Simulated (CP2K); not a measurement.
# GaSiH5SO2 (SMILES [OH][Ga]([OH])[S][SiH3]): a chain of runs, part 2 of 2

CP2K 2026.2.

### Step 3. Molecular dynamics at PM6 (NVT dynamics, thermostat CSVR) (run 2)

The input, mol.inp:

```
&GLOBAL
   PROJECT_NAME mol
   RUN_TYPE MD
   PRINT_LEVEL LOW
   SEED 3911
&END GLOBAL

&FORCE_EVAL
   METHOD Quickstep
   &DFT
      CHARGE 0
      MULTIPLICITY 1
      &QS
         METHOD PM6
         EPS_DEFAULT 1.0E-10
         &SE
            &COULOMB
               CUTOFF [angstrom] 50
               RC_RANGE [angstrom] 0
            &END COULOMB
            &EXCHANGE
               CUTOFF [angstrom] 50
               RC_RANGE [angstrom] 0
            &END EXCHANGE
         &END SE
      &END QS
      &POISSON
         PERIODIC NONE
         POISSON_SOLVER ANALYTIC
      &END POISSON
      &SCF
         SCF_GUESS ATOMIC
         EPS_SCF 1.0E-07
         MAX_SCF 100
         ADDED_MOS 2
         &DIAGONALIZATION
            ALGORITHM STANDARD
         &END DIAGONALIZATION
         &MIXING
            METHOD DIRECT_P_MIXING
            ALPHA 0.4
         &END MIXING
      &END SCF
      ! extra output
      &PRINT
         &MOMENTS
            PERIODIC F
            REFERENCE COM
            MAX_MOMENT 1
         &END MOMENTS
         &MULLIKEN OFF
         &END MULLIKEN
         &HIRSHFELD OFF
         &END HIRSHFELD
      &END PRINT
   &END DFT
   &SUBSYS
      &CELL
         ABC [angstrom] 11.9 12.8 12
         PERIODIC NONE
      &END CELL
      &COORD
         O      4.070148     5.868433     7.134874
         Ga     5.441965     5.497000     6.032386
         O      6.651227     4.364418     6.732169
         S      5.584859     6.290803     3.996723
         Si     6.664179     7.836575     5.078034
         H      4.000811     5.473532     8.003277
         H      6.545891     3.990038     7.605922
         H      7.899189     7.320534     5.719524
         H      7.054523     8.809962     4.034747
         H      5.810638     8.536544     6.070504
      &END COORD
   &END SUBSYS
&END FORCE_EVAL

! ionic moves
&MOTION
   &MD
      ENSEMBLE NVT
      STEPS 80
      TIMESTEP 0.25
      TEMPERATURE 500
      &THERMOSTAT
         TYPE CSVR
         REGION GLOBAL
         &CSVR
            TIMECON [fs] 50
         &END CSVR
      &END THERMOSTAT
   &END MD
   ! extra output
   &PRINT
      &TRAJECTORY
         &EACH
            MD 1
         &END EACH
      &END TRAJECTORY
      &FORCES ON
         &EACH
            MD 1
         &END EACH
      &END FORCES
      &RESTART OFF
      &END RESTART
      &RESTART_HISTORY OFF
      &END RESTART_HISTORY
   &END PRINT
&END MOTION
```

Launch:

```console
$ OMP_NUM_THREADS=1 cp2k.psmp -i mol.inp -o mol.out
```

The program printed (excerpt; [...] marks lines left out):

```text
CP2K| version string:                                       CP2K version 2026.2
[...]
 GLOBAL| Method name                                                        CP2K
[...]
 GLOBAL| Run type                                                             MD
[...]
                             - Atoms:                                         10
[...]
                             - Spherical basis functions:                     35
[...]
 Number of electrons:                                                         30
[...]
     1 P_Mix/Diag. 0.40E+00    0.0     0.69931233       -29.3598929341 -2.94E+01
[...]
  *** SCF run converged in    28 steps ***
[...]
 ENERGY| Total FORCE_EVAL ( QS ) energy [hartree]            -35.275542182361477
[...]
 MD| Step number                                                               1
[...]
    21 DIIS/Diag.  0.89E-07    0.0     0.00000007       -35.2723545318 -1.42E-14
  *** SCF run converged in    21 steps ***
  Core-core repulsion energy [eV]:                           1738.70346817386257
  Core Hamiltonian energy [eV]:                             -1564.88883967854713
  Two-electron integral energy [eV]:                        -2267.24841437014084
  Electronic energy [eV]:                                   -2698.51304686361755
  Total energy [eV]:                                         -959.80957868975497
  Atomic reference energy [eV]:                               954.72498123192543
  Heat of formation [kcal/mol]:                              -117.25361217221072
[...]
 SE_DIPOLE| Moment [Debye]         -1.08345566      -0.66032121      -1.46051607
 SE_DIPOLE| Derivative [a.u.]      -0.00010995      -0.00002486       0.00005329
 ENERGY| Total FORCE_EVAL ( QS ) energy [hartree]            -35.272354531814869
[...]
 MD| Temperature [K]                             406.883035           358.051496
[...]
```

It took 2.9 s on 1 thread of Arm Neoverse V2, shared host.

Step by step:

| step | potential energy change (eV) | largest force (eV/Å) | temperature (K) |
| --- | --- | --- | --- |
| 0 | 0.0000 | 0.0187 | 500 |
| 4 | 0.0055 | 0.4439 | 439 |
| 8 | 0.0205 | 0.8765 | 457 |
| 12 | 0.0417 | 1.2603 | 415 |
| 16 | 0.0646 | 1.5677 | 336 |
| 20 | 0.0874 | 1.8989 | 337 |
| 24 | 0.1106 | 2.2119 | 332 |
| 28 | 0.1347 | 2.4834 | 315 |
| 32 | 0.1573 | 2.6867 | 284 |
| 36 | 0.1767 | 2.8233 | 295 |
| 40 | 0.1895 | 2.8878 | 288 |
| 44 | 0.1930 | 2.8757 | 335 |
| 48 | 0.1872 | 2.7907 | 326 |
| 52 | 0.1746 | 2.6442 | 360 |
| 56 | 0.1588 | 2.4437 | 392 |
| 60 | 0.1435 | 2.2203 | 356 |
| 64 | 0.1297 | 1.9966 | 347 |
| 68 | 0.1161 | 1.7762 | 361 |
| 72 | 0.1031 | 1.5790 | 401 |
| 76 | 0.0928 | 1.4347 | 365 |
| 80 | 0.0867 | 1.3827 | 407 |

### Step 4. Outcome

This closing draws on all 2 parts.

| quantity | value |
| --- | --- |
| run 1, PM6: total energy at the end | -35.27554 Eh |
| run 1, PM6: dipole moment | 1.62 D |
| run 1, PM6: heat of formation | -119.3 kcal/mol |
| run 2, PM6: potential energy of the last frame | -35.27235 Eh |

In words: The optimisation (run 1, PM6) took 43 steps. The run spans only 20 fs, so it is not equilibrated: the temperature averages 358 K over its second half, against 500 K at the start, as kinetic energy flows into the vibrations of a start near a minimum.
